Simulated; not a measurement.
# SrRu: a trial structure relaxed

Aim: relax a trial structure of SrRu and see where it ends.

Computed with an electronic-structure code (DFT PBE, scalar-relativistic, plane waves, PAW, unless a step's input says otherwise).

## (1) The structure to begin with

The structure is orthorhombic, space group Pmmm (No. 47). The conventional cell has a = 3.245 Å, b = 3.430 Å, c = 4.143 Å, α = 90.00°, β = 90.00°, γ = 90.00°. Sr (site symmetry mmm) has 4 Ru at 2.69 Å as nearest neighbours. Ru (site symmetry mmm) is surrounded by 4 Sr at 2.69 Å.

As a file:

```xyz
2
Lattice="3.2448 0.0000 0.0000 0.0000 3.4295 0.0000 0.0000 0.0000 4.1429" Properties=species:S:1:pos:R:3 pbc="T T T"
Sr    0.0000    1.7148    2.0715
Ru    0.0000    0.0000    0.0000
```

Recipe of the guess: random cell by space group and Wyckoff sites (Pmmm, No. 47). Its size is a rough estimate.

## (2) Probe: one point on a coarse mesh

input.yaml reads:

```yaml
crystal:
  lattice:
    - [3.24476111, 0.0, 0.0]
    - [0.0, 3.42954828, 0.0]
    - [0.0, 0.0, 4.14292815]
  atoms:
    - { symbol: Sr, position: [0.0, 0.5, 0.5] }
    - { symbol: Ru, position: [0.0, 0.0, 0.0] }
basis:
  ecutwfc: 420
kpoints:
  mp_grid: { grid: [6, 6, 4] }
hamiltonian:
  xc: pbe
scf:
  occupations: { method: gaussian, width: 0.1 }
  lower_state_search: "off"
output:
  forces: true
  stress: true
  eigenvalues: true
```

Launch:

```sh
$ dft run input.yaml --threads 1 --pin off --max-ram 2560MiB --backend cpu --events-out ev --progress --plain --runs-dir out
```

Output, shortened:

```text
Warning: RAYON_NUM_THREADS=1 ignored (pool sized by the plan → 1); use --threads N
[...]
Pseudopotentials: kind: paw
Pseudopotential: Sr, paw, valence charge 10, recommended cutoff 420 eV (normal), Sr.paw
Pseudopotential: Ru, paw, valence charge 16, recommended cutoff 420 eV (normal), Ru.paw
Functional definition: PBE
[...]
Crystal: 2 atoms, lattice volume = 46.103 Å³
Basis set: ecut = 420 eV, 905 PW (Γ), exchange–correlation on 48×48×60 points (8 copies of the dense FFT grid, shifted against one another)
Bands: 17, of which v1, the nominal top of the filled ones, is band 13 counted from 1 (12 counted from 0)
Symmetry: 8 space group operations
Space group: Pmmm (ITA 47), of the structure as read, at distance tolerance 3.6e-5 Å
k-points: 48 of 144
[...]
SCF iter   1: F=—  HF=-9419.915915 eV  |F-HF|=—  |Δ(HF+E_count)|=         —  Δρ=1.07e-2  dr2=4.17e-2  ethr=1.77e-3  ⟨swp⟩=6.7  Hψ=5039  notcnv=0
[...]
SCF iter   7: F=-9419.909061 eV  HF=-9419.909061 eV  |F-HF|=1.01e-8  |Δ(HF+E_count)|=   7.15e-8  Δρ=1.70e-5  dr2=7.59e-8  ethr=3.85e-10  ⟨swp⟩=6.6  Hψ=3978  notcnv=0
[...]
SCF converged after 7 iterations
Free energy (F): -9419.909061 eV
[...]
E sigma→0 (E₀):  -9419.895543 eV
Entropy (-TS):   -0.027036 eV (-13.518 meV/atom)
Fermi energy:    12.334674 eV
[...]
--- Forces (eV/Å), atoms counted from 1 ---
  atom   1  Sr     0.00000000     0.00000000     0.00000000
  atom   2  Ru     0.00000000     0.00000000     0.00000000
[...]
--- Stress (GPa, compression-positive) ---
       -5.288542       0.000000       0.000000
        0.000000       7.165902       0.000000
        0.000000       0.000000      17.243269
  P = ⅓ Tr σ = 6.3735 GPa (63.735 kbar)
--- Band table (eV; the first three rows and the last of 48) ---
  k-point 0: bands = ["-58.9315", "-29.1061", "-28.9675", "-28.9351", "-22.0881", "-4.1934", "-3.8332", "-3.6673", "8.4060", "9.2486", "10.5218", "10.6061", "12.1800", "12.6276", "14.8645", "17.8140", "18.4741"]
[...]
```

Run time: 2.1 s. Hardware: 1 thread of Arm Neoverse V1, shared host; peak memory 0.31 GiB.

Read-out: pressure 6.4 GPa, largest force 0.00 eV/Å, gap on this mesh none (metal). A cheap, loose relaxation comes first.

## (3) A loose first relaxation

input.yaml: that of step 2 with these lines changed.

```diff
@@ -21 +21,6 @@
   eigenvalues: true
+relax:
+  adjacent_minimum: "off"
+  f_tol: 0.04
+  max_steps: 70
+  cell: { stress_tol: 0.4 }
```

Launch:

```sh
$ dft run input.yaml --threads 1 --pin off --max-ram 2560MiB --backend cpu --events-out ev --progress --plain --runs-dir out
```

Output:

```text
Warning: RAYON_NUM_THREADS=1 ignored (pool sized by the plan → 1); use --threads N
Engine: dft, aarch64-unknown-linux-gnu
[... 4 set-up lines as earlier in the session ...]
  parameter kappa = 0.804
  parameter beta = 0.06672455060314922
  exchange = pbe_x(kappa = kappa, mu = beta*pi^2/3)
  correlation = pbe_c(beta = beta)
Crystal: 2 atoms, lattice volume = 46.103 Å³
Basis set: ecut = 420 eV, 905 PW (Γ), exchange–correlation on 48×48×60 points (8 copies of the dense FFT grid, shifted against one another)
Bands: 17, of which v1, the nominal top of the filled ones, is band 13 counted from 1 (12 counted from 0)
[... 2 set-up lines as earlier in the session ...]
k-points: 48 of 144
Non-local potential: Sr, projectors of the file, l = 0: 3, l = 1: 2, l = 2: 2
Non-local potential: Ru, projectors of the file, l = 0: 3, l = 1: 2, l = 2: 2, l = 3: 1
PAW form: soft (Blöchl's): semilocal exchange-correlation on the pseudo side does not see the compensation charge
PAW one-centre angular grid: Sr, 110 points (default); XC on 64 Gauss nodes
PAW one-centre angular grid: Ru, 590 points (default); XC on 64 Gauss nodes
Initial density: superposition of atomic densities (neutral atoms: chi_scale 0, normalization atom), corrected by the library's trained network
Initial wavefunctions: pseudopotential atomic-orbital guess
Functional: x = pbe(κ = 0.804, μ = 0.2195149727645171), c = pbe(β = 0.06672455060314922)
SCF iter   1: F=—  HF=-9419.915915 eV  |F-HF|=—  |Δ(HF+E_count)|=         —  Δρ=1.07e-2  dr2=4.17e-2  ethr=1.77e-3  ⟨swp⟩=6.7  Hψ=5039  notcnv=0
preconditioner: auto → Kerker (q_TF=auto, 2.480 Å⁻¹)  [metal: Δε(μ)=0.010 eV  Ē_g=9.969 eV  σ=0.100 eV  W_gap=0.05  n_scr=14 (ndim 8)  ℏωp=21.9 eV  f_vac=0.000  D(μ)=5.20/eV (n_scr^D=72)]
SCF iter   2: F=—  HF=-9419.909956 eV  |F-HF|=—  |Δ(HF+E_count)|=   5.96e-3  Δρ=3.56e-3  dr2=5.63e-3  ethr=1.60e-4  ⟨swp⟩=1.1  Hψ=1212  notcnv=0
SCF iter   3: F=—  HF=-9419.909129 eV  |F-HF|=—  |Δ(HF+E_count)|=   8.26e-4  Δρ=1.23e-3  dr2=6.94e-4  ethr=2.17e-5  ⟨swp⟩=2.0  Hψ=1091  notcnv=0
SCF iter   4: F=—  HF=-9419.909070 eV  |F-HF|=—  |Δ(HF+E_count)|=   5.95e-5  Δρ=3.58e-4  dr2=7.87e-5  ethr=2.67e-6  ⟨swp⟩=2.5  Hψ=1226  notcnv=0
SCF iter   5: F=—  HF=-9419.909062 eV  |F-HF|=—  |Δ(HF+E_count)|=   7.72e-6  Δρ=1.94e-4  dr2=1.16e-5  ethr=3.03e-7  ⟨swp⟩=1.5  Hψ=1040  notcnv=0
SCF iter   6: F=—  HF=-9419.909061 eV  |F-HF|=—  |Δ(HF+E_count)|=   1.02e-6  Δρ=3.50e-5  dr2=5.99e-7  ethr=4.45e-8  ⟨swp⟩=1.7  Hψ=1185  notcnv=0
SCF iter   7: F=-9419.909061 eV  HF=-9419.909061 eV  |F-HF|=1.02e-8  |Δ(HF+E_count)|=   7.16e-8  Δρ=1.70e-5  dr2=7.59e-8  ethr=3.85e-10  ⟨swp⟩=6.6  Hψ=3982  notcnv=0
SCF 1 converged in 7 iterations: F = -9419.909061 eV  dr2 = 7.59e-8
relax step   1: F+E_penalty+E_count = -9419.90906125 eV  Δ(F+E_penalty+E_count) = +0.000e0 eV  max|allowed force component| = 0.000e0 eV/Å  Δτ_max = 0.0000 Å  P = +6.374 GPa  Ω = 46.103 Å³  (7 SCF iters, dr2 threshold 1.00e-7 eV, accepted)
Crystal: 2 atoms, lattice volume = 48.101 Å³
Basis set: ecut = 420 eV, 943 PW (Γ), exchange–correlation on 48×48×60 points (8 copies of the dense FFT grid, shifted against one another)
Initial density: handed on by an earlier stage of this run
Initial wavefunctions: those handed on with the density
iter 1 solved again at ethr=1.84e-4 eV; its pass at ethr=3.10e-3 eV (dr2=4.78e-2 eV) is discarded
SCF iter   1: F=—  HF=-9420.176805 eV  |F-HF|=—  |Δ(HF+E_count)|=         —  Δρ=1.61e-2  dr2=4.75e-2  ethr=1.84e-4  ⟨swp⟩=1.4  Hψ=5828  notcnv=0
preconditioner: auto → Kerker (q_TF=auto, 2.462 Å⁻¹)  [metal: Δε(μ)=0.011 eV  Ē_g=9.767 eV  σ=0.100 eV  W_gap=0.06  n_scr=14 (ndim 8)  ℏωp=21.4 eV  f_vac=0.000  D(μ)=4.87/eV (n_scr^D=60)]
SCF iter   2: F=—  HF=-9420.171480 eV  |F-HF|=—  |Δ(HF+E_count)|=   5.33e-3  Δρ=7.16e-3  dr2=1.08e-2  ethr=1.83e-4  ⟨swp⟩=1.0  Hψ=816  notcnv=0
SCF iter   3: F=—  HF=-9420.170112 eV  |F-HF|=—  |Δ(HF+E_count)|=   1.37e-3  Δρ=9.65e-4  dr2=7.13e-4  ethr=4.15e-5  ⟨swp⟩=1.0  Hψ=817  notcnv=0
SCF iter   4: F=—  HF=-9420.170004 eV  |F-HF|=—  |Δ(HF+E_count)|=   1.08e-4  Δρ=2.96e-4  dr2=7.57e-5  ethr=2.74e-6  ⟨swp⟩=1.7  Hψ=856  notcnv=0
SCF iter   5: F=—  HF=-9420.170009 eV  |F-HF|=—  |Δ(HF+E_count)|=   5.26e-6  Δρ=1.23e-4  dr2=5.59e-6  ethr=2.91e-7  ⟨swp⟩=2.3  Hψ=1178  notcnv=0
SCF iter   6: F=—  HF=-9420.170009 eV  |F-HF|=—  |Δ(HF+E_count)|=   4.48e-7  Δρ=4.53e-5  dr2=8.64e-7  ethr=2.15e-8  ⟨swp⟩=2.3  Hψ=1255  notcnv=0
SCF iter   7: F=-9420.170009 eV  HF=-9420.170009 eV  |F-HF|=7.79e-8  |Δ(HF+E_count)|=   9.93e-8  Δρ=1.63e-5  dr2=1.47e-7  ethr=7.69e-10  ⟨swp⟩=6.0  Hψ=3757  notcnv=0
SCF 2 converged in 7 iterations: F = -9420.170009 eV  dr2 = 1.47e-7
relax step   2: F+E_penalty+E_count = -9420.17000938 eV  Δ(F+E_penalty+E_count) = -2.609e-1 eV  max|allowed force component| = 9.392e-30 eV/Å  Δτ_max = 0.0000 Å  P = +2.705 GPa  Ω = 48.101 Å³  energy of the carried Pulay correction = -2.234e-4 eV  (7 SCF iters, dr2 threshold 2.00e-7 eV, accepted)
Crystal: 2 atoms, lattice volume = 48.228 Å³
Basis set: ecut = 420 eV, 919 PW (Γ), exchange–correlation on 48×48×60 points (8 copies of the dense FFT grid, shifted against one another)
iter 1 solved again at ethr=5.58e-4 eV; its pass at ethr=3.10e-3 eV (dr2=1.45e-1 eV) is discarded
SCF iter   1: F=—  HF=-9420.416305 eV  |F-HF|=—  |Δ(HF+E_count)|=         —  Δρ=1.81e-2  dr2=1.44e-1  ethr=5.58e-4  ⟨swp⟩=1.0  Hψ=5866  notcnv=0
preconditioner: auto → Kerker (q_TF=auto, 2.461 Å⁻¹)  [metal: Δε(μ)=0.021 eV  Ē_g=9.681 eV  σ=0.100 eV  W_gap=0.12  n_scr=10 (ndim 8)  ℏωp=21.4 eV  f_vac=0.000  D(μ)=3.33/eV (n_scr^D=36)]
SCF iter   2: F=—  HF=-9420.401407 eV  |F-HF|=—  |Δ(HF+E_count)|=   1.49e-2  Δρ=7.84e-3  dr2=3.13e-2  ethr=5.55e-4  ⟨swp⟩=1.0  Hψ=816  notcnv=0
SCF iter   3: F=—  HF=-9420.397024 eV  |F-HF|=—  |Δ(HF+E_count)|=   4.38e-3  Δρ=1.38e-3  dr2=2.03e-3  ethr=1.21e-4  ⟨swp⟩=1.1  Hψ=819  notcnv=0
SCF iter   4: F=—  HF=-9420.396658 eV  |F-HF|=—  |Δ(HF+E_count)|=   3.66e-4  Δρ=4.26e-4  dr2=8.58e-5  ethr=7.80e-6  ⟨swp⟩=1.5  Hψ=924  notcnv=0
SCF iter   5: F=—  HF=-9420.396636 eV  |F-HF|=—  |Δ(HF+E_count)|=   2.23e-5  Δρ=1.32e-4  dr2=9.68e-6  ethr=3.30e-7  ⟨swp⟩=2.2  Hψ=1290  notcnv=0
SCF iter   6: F=—  HF=-9420.396637 eV  |F-HF|=—  |Δ(HF+E_count)|=   1.52e-6  Δρ=3.36e-5  dr2=6.82e-7  ethr=3.72e-8  ⟨swp⟩=2.3  Hψ=1285  notcnv=0
SCF iter   7: F=-9420.396637 eV  HF=-9420.396637 eV  |F-HF|=8.46e-9  |Δ(HF+E_count)|=   1.71e-7  Δρ=7.75e-6  dr2=3.89e-8  ethr=7.69e-10  ⟨swp⟩=6.6  Hψ=4063  notcnv=0
SCF 3 converged in 7 iterations: F = -9420.396637 eV  dr2 = 3.89e-8
relax step   3: F+E_penalty+E_count = -9420.39663722 eV  Δ(F+E_penalty+E_count) = -2.266e-1 eV  max|allowed force component| = 1.644e-29 eV/Å  Δτ_max = 0.0000 Å  P = +0.590 GPa  Ω = 48.228 Å³  energy of the carried Pulay correction = -1.667e-4 eV  (7 SCF iters, dr2 threshold 2.00e-7 eV, accepted)
[... 12 lines left out ...]
relax step   4: F+E_penalty+E_count = -9420.48970298 eV  Δ(F+E_penalty+E_count) = -9.307e-2 eV  max|allowed force component| = 5.481e-29 eV/Å  Δτ_max = 0.0000 Å  P = +0.288 GPa  Ω = 47.169 Å³  energy of the carried Pulay correction = +4.128e-5 eV  (7 SCF iters, dr2 threshold 2.00e-7 eV, accepted)
[... 11 lines left out ...]
relax step   5: F+E_penalty+E_count = -9420.49900513 eV  Δ(F+E_penalty+E_count) = -9.302e-3 eV  max|allowed force component| = 4.930e-32 eV/Å  Δτ_max = 0.0000 Å  P = +0.114 GPa  Ω = 46.706 Å³  energy of the carried Pulay correction = +1.491e-4 eV  (6 SCF iters, dr2 threshold 2.00e-7 eV, accepted)
[... 12 lines left out ...]
relax step   6: F+E_penalty+E_count = -9420.49948924 eV  Δ(F+E_penalty+E_count) = -4.841e-4 eV  max|allowed force component| = 9.861e-32 eV/Å  Δτ_max = 0.0000 Å  P = +0.040 GPa  Ω = 46.864 Å³  energy of the carried Pulay correction = +1.198e-4 eV  (6 SCF iters, dr2 threshold 2.00e-7 eV, accepted)
[... 11 lines left out ...]
relax step   7: F+E_penalty+E_count = -9420.50602893 eV  Δ(F+E_penalty+E_count) = -6.540e-3 eV  max|allowed force component| = 4.930e-32 eV/Å  Δτ_max = 0.0000 Å  P = +0.340 GPa  Ω = 46.864 Å³  stress off target by 8.70e-1 GPa  SCF on the basis re-selected at this cell (its energy is not comparable with the rows above)  (6 SCF iters)
[... 13 lines left out ...]
relax step   8: F+E_penalty+E_count = -9420.50671395 eV  Δ(F+E_penalty+E_count) = -6.850e-4 eV  max|allowed force component| = 5.072e-29 eV/Å  Δτ_max = 0.0000 Å  P = -0.099 GPa  Ω = 47.126 Å³  energy of the carried Pulay correction = -3.258e-5 eV  (6 SCF iters, dr2 threshold 2.00e-7 eV, accepted)
Basis set: ecut = 420 eV, 927 PW (Γ), exchange–correlation on 40×48×72 points (8 copies of the dense FFT grid, shifted against one another)
iter 1 solved again at ethr=8.08e-7 eV; its pass at ethr=3.10e-3 eV (dr2=2.10e-4 eV) is discarded
SCF iter   1: F=—  HF=-9420.506836 eV  |F-HF|=—  |Δ(HF+E_count)|=         —  Δρ=1.21e-5  dr2=2.33e-8  ethr=8.08e-7  ⟨swp⟩=3.4  Hψ=7254  notcnv=0
eigensolver tolerance schedule: the retry pair's looser diagonalisation over-reported the residual by 9024.02 of it (diagonalisation noise at an unbounded share of the residual, at the tolerance the schedule requests for it); recorded, not acted on — ethr = c·dr2/N_el stays at c = 1.0e-1
preconditioner: auto → Kerker (q_TF=auto, 2.471 Å⁻¹)  [metal: Δε(μ)=0.005 eV  Ē_g=9.723 eV  σ=0.100 eV  W_gap=0.03  n_scr=10 (ndim 8)  ℏωp=21.6 eV  f_vac=0.000  D(μ)=2.94/eV (n_scr^D=32)]
SCF iter   2: F=—  HF=-9420.506746 eV  |F-HF|=—  |Δ(HF+E_count)|=   9.05e-5  Δρ=6.09e-6  dr2=5.47e-9  ethr=8.95e-11  ⟨swp⟩=3.5  Hψ=1997  notcnv=0
SCF iter   3: F=—  HF=-9420.506746 eV  |F-HF|=—  |Δ(HF+E_count)|=   1.87e-8  Δρ=3.53e-6  dr2=2.37e-9  ethr=2.11e-11  ⟨swp⟩=1.5  Hψ=841  notcnv=0
iter 4 did not close the SCF: its close was put off for the readings that it lacked (scf_convergence_deferred on its scf_iter line)
SCF iter   4: F=-9420.506746 eV  HF=-9420.506746 eV  |F-HF|=3.82e-11  |Δ(HF+E_count)|=   8.19e-9  Δρ=4.64e-7  dr2=1.74e-10  ethr=9.11e-12  ⟨swp⟩=2.2  Hψ=1103  notcnv=0
iter 5 did not close the SCF: its close was put off for the readings that it lacked (scf_convergence_deferred on its scf_iter line)
SCF iter   5: F=-9420.506746 eV  HF=-9420.506746 eV  |F-HF|=9.09e-12  |Δ(HF+E_count)|=  1.82e-11  Δρ=1.91e-7  dr2=1.82e-11  ethr=1.00e-12  ⟨swp⟩=1.1  Hψ=820  notcnv=0
SCF iter   6: F=-9420.506746 eV  HF=-9420.506746 eV  |F-HF|=1.82e-12  |Δ(HF+E_count)|=  1.09e-11  Δρ=7.69e-8  dr2=1.95e-12  ethr=1.00e-12  ⟨swp⟩=2.2  Hψ=2459  notcnv=0
SCF 9 converged in 6 iterations: F = -9420.506746 eV  dr2 = 1.95e-12
relax step   9: F+E_penalty+E_count = -9420.50674586 eV  Δ(F+E_penalty+E_count) = -3.191e-5 eV  max|allowed force component| = 5.137e-29 eV/Å  Δτ_max = 0.0000 Å  P = -0.102 GPa  Ω = 47.126 Å³  stress off target by 1.45e-1 GPa  SCF on the basis re-selected at this cell (its energy is not comparable with the rows above)  (6 SCF iters)
basis re-selected at this cell: Δ(F+E_penalty+E_count) = -3.191e-5 eV, ΔP = -0.003 GPa vs the last step (what re-selecting the basis moved, of the pressure what is left beyond the Pulay correction that the steps carried, after the strain that the cell walked since its last selection, with what the two solves' SCF thresholds leave and, on support functions, any second-order correction that the steps lacked; it is no measure of the basis error at this ecutwfc). The dense FFT grid was sized anew with the basis: this SCF ran on 20×24×36 points, the steps before it on 20×24×32, so part of this shift can come from that change (see relax.cell in the input reference). This SCF's stress stands 1.45e-1 GPa from its target on what of the cell is left free (relax.cell.stress_tol is 4.00e-1 GPa) and its largest allowed force component is 5.14e-29 eV/Å (relax.f_tol is 4.00e-2 eV/Å): within both
SCF converged after 6 iterations
Free energy (F): -9420.506746 eV
Harris-Foulkes:  -9420.506746 eV  (|F-HF|=1.82e-12)
Internal energy: -9420.492044 eV  (E = F + TS)
E sigma→0 (E₀):  -9420.499395 eV
Entropy (-TS):   -0.014701 eV (-7.351 meV/atom)
Fermi energy:    12.319913 eV
--- Per-component energies (eV) ---
  E_band       = -260.348611
  E_kinetic    = 763.081367
  E_local      = -2557.007824  (includes V_loc(G=0)·N_el)
  E_nonlocal   = 548.506971
  E_hartree    = 824.753651
  E_xc         = -362.886697
  E_vxc        = -399.896921  (∫ρ·V_xc dr)
  E_paw        = -6156.895823  (= ΣΔE_a)
  E_vpaw       = -264.539341  (= ΣTr[D̂ρ^β])
  E_aug_tail   = -0.000185  (compensation charges beyond the density's cutoff)
  E_ewald      = -2480.043505
  E_smearing   = -0.014701  (= −TS)
  E_closure    = 0.000000  (closes the sum)
  Σ components = -9420.506746   (vs F -9420.506746, Δ=0.00e0)
--- Forces (eV/Å), atoms counted from 1 ---
  atom   1  Sr    -0.00000000    -0.00000000     0.00000000
  atom   2  Ru     0.00000000     0.00000000     0.00000000
  max |Σ_I F_I| component: 9.45e-29 eV/Å
--- Stress (GPa, compression-positive) ---
       -0.076514       0.000000      -0.000000
        0.000000      -0.145359      -0.000000
       -0.000000      -0.000000      -0.083208
  P = ⅓ Tr σ = -0.1017 GPa (-1.017 kbar)
--- Band table (eV; the first three rows and the last of 48) ---
  k-point 0: bands = ["-59.3375", "-29.3641", "-29.3630", "-29.1621", "-23.0211", "-4.9300", "-4.6096", "-3.8228", "7.9234", "9.7237", "9.9817", "11.1946", "12.7236", "12.9877", "13.5137", "15.3777", "15.8275"]
  k-point 1: bands = ["-59.3375", "-29.3641", "-29.3630", "-29.1643", "-23.0149", "-4.9886", "-4.6193", "-3.8236", "8.4759", "9.9818", "10.1146", "11.5260", "12.7687", "12.9569", "12.9931", "14.1008", "15.9812"]
  k-point 2: bands = ["-59.3375", "-29.3640", "-29.3630", "-29.1665", "-23.0087", "-5.0460", "-4.6289", "-3.8244", "9.1766", "10.2642", "10.5602", "11.7284", "11.9378", "12.8154", "12.9986", "13.6402", "15.4602"]
  k-point 47: bands = ["-59.3093", "-29.6471", "-29.3760", "-29.1286", "-22.4917", "-6.5271", "-4.9457", "-4.4237", "9.4566", "9.5104", "11.0467", "11.1617", "13.3486", "13.8522", "15.4958", "16.2944", "17.3261"]
--- Relaxed structure (7 steps of the walk, 7 accepted, 2 SCFs on fresh bases) ---
  F+E_penalty+E_count = -9420.50674586 eV   max|allowed force component| = 5.137e-29 eV/Å   (the final SCF, on the basis selected at the relaxed cell)
  cell:  # Å, volume = 47.1256 Å³
    - [2.8611270831320863, 0.0, 0.0]
    - [0.0, 3.4319526545057415, 0.0]
    - [0.0, 0.0, 4.799302166897794]
  atoms:
    - { symbol: Sr, position: [0.0, 0.5000000000000001, 0.5] }
    - { symbol: Ru, position: [0.0, 0.0, 0.0] }
```

It took 20 s on 1 thread of Arm Neoverse V1, shared host; peak memory 0.33 GiB.

Step by step:

```csv
step,E - E(step 1) (eV/cell),largest force component (eV/Å),pressure (GPa),volume (Å³)
1,0.0000,0.0000,6.37,46.10
2,-0.2609,0.0000,2.71,48.10
3,-0.4876,0.0000,0.59,48.23
4,-0.5806,0.0000,0.29,47.17
5,-0.5899,0.0000,0.11,46.71
6,-0.5904,0.0000,0.04,46.86
7,-0.5970,0.0000,0.34,46.86
8,-0.5977,0.0000,-0.10,47.13
9,-0.5977,0.0000,-0.10,47.13
```

Step 1 is the start. Steps 7, 9 each repeat the geometry before them on a plane-wave basis chosen anew, so the energy can jump there without any move.

|  | before | after | change |
| --- | --- | --- | --- |
| a (Å) | 3.245 | 2.861 | -11.8 % |
| b (Å) | 3.430 | 3.432 | +0.1 % |
| c (Å) | 4.143 | 4.799 | +15.8 % |
| volume (Å³/atom) | 23.05 | 23.56 | +2.2 % |
| shortest distance (Å) | 2.689 | 2.861 | +6.4 % |
| space group (0.01 Å) | Pmmm | Pmmm | same |

Forces and stress were held to the start's 8 operations: a distortion of lower symmetry was not tested.

## (4) Spin check on a coarse mesh

input.yaml reads:

```yaml
crystal:
  lattice:
    - [2.8611270831, 0.0, 0.0]
    - [0.0, 3.4319526545, 0.0]
    - [0.0, 0.0, 4.7993021669]
  atoms:
    - { symbol: Sr, position: [0.0, 0.5, 0.5] }
    - { symbol: Ru, position: [0.0, 0.0, 0.0], spin: 1.0 }
basis:
  ecutwfc: 420
kpoints:
  mp_grid: { grid: [6, 6, 4] }
hamiltonian:
  xc: pbe
scf:
  occupations: { method: gaussian, width: 0.1 }
  lower_state_search: "off"
output:
  forces: true
  stress: true
  eigenvalues: true
  populations: true
magnetization:
  spin_polarized: true
```

Launch:

```sh
$ dft run input.yaml --threads 1 --pin off --max-ram 2560MiB --backend cpu --events-out ev --progress --plain --runs-dir out
```

Output, shortened:

```text
[...]
SCF converged after 15 iterations
Magnetization: 0.3522 μB (13.1761 up, 12.8239 down)
Absolute magnetization: 0.4122 μB (∫|ρ↑−ρ↓|, with the PAW one-centre terms)
Spin contamination: 0.0067 ħ² per cell (⟨S²⟩ above its minimum at these occupations)
Per-site moments (μB) at R_I (Å): [(-0.010223846810851724, 1.18021492177875), (0.3486083746906148, 1.18021492177875)]
Free energy (F): -9420.511641 eV
[...]
E sigma→0 (E₀):  -9420.505729 eV
Entropy (-TS):   -0.011824 eV (-5.912 meV/atom)
Fermi energy:    12.321430 eV
[...]
--- Forces (eV/Å), atoms counted from 1 ---
  atom   1  Sr     0.00000000     0.00000000     0.00000000
  atom   2  Ru    -0.00000000     0.00000000     0.00000000
[...]
--- Stress (GPa, compression-positive) ---
        0.238063       0.000000       0.000000
        0.000000       0.083872       0.000000
        0.000000       0.000000      -0.110059
  P = ⅓ Tr σ = 0.0706 GPa (0.706 kbar)
--- Band table (eV; the first three rows and the last of 96) ---
  k-point 0 ↑: bands = ["-59.4376", "-29.4997", "-29.4807", "-29.2370", "-23.0209", "-4.9267", "-4.6087", "-3.8235", "7.8974", "9.6730", "9.8919", "11.1345", "12.6373", "12.7809", "13.5107", "15.3526", "15.8228", "19.9297"]
[...]
--- Löwdin populations: 2 sites ---
  site symbol       q [e]    m [muB]
     0     Sr      8.5770    -0.0093
     1     Ru     16.7867     0.3796
  spilling = 0.024474 (of n_electrons = 26.000000)
```

Run time: 7.9 s. Hardware: 1 thread of Arm Neoverse V1, shared host; peak memory 0.34 GiB.

Per atom:

```
atom  moment in the atom's sphere (μB)  Löwdin electrons
 Sr1                             -0.01              8.58
 Ru2                              0.35             16.79
```

The Löwdin counts miss 0.64 of the 26 electrons, which the atomic orbitals do not span, so they are no charges.

The same cell is solved with trial moments on Ru. The largest site moment that stays is 0.35 μB and the cell's total 0.35 μB. The workflow keeps spin only above 0.25 μB on a site, so spin is kept from here on.

(Part 1 of 2 ends here.)
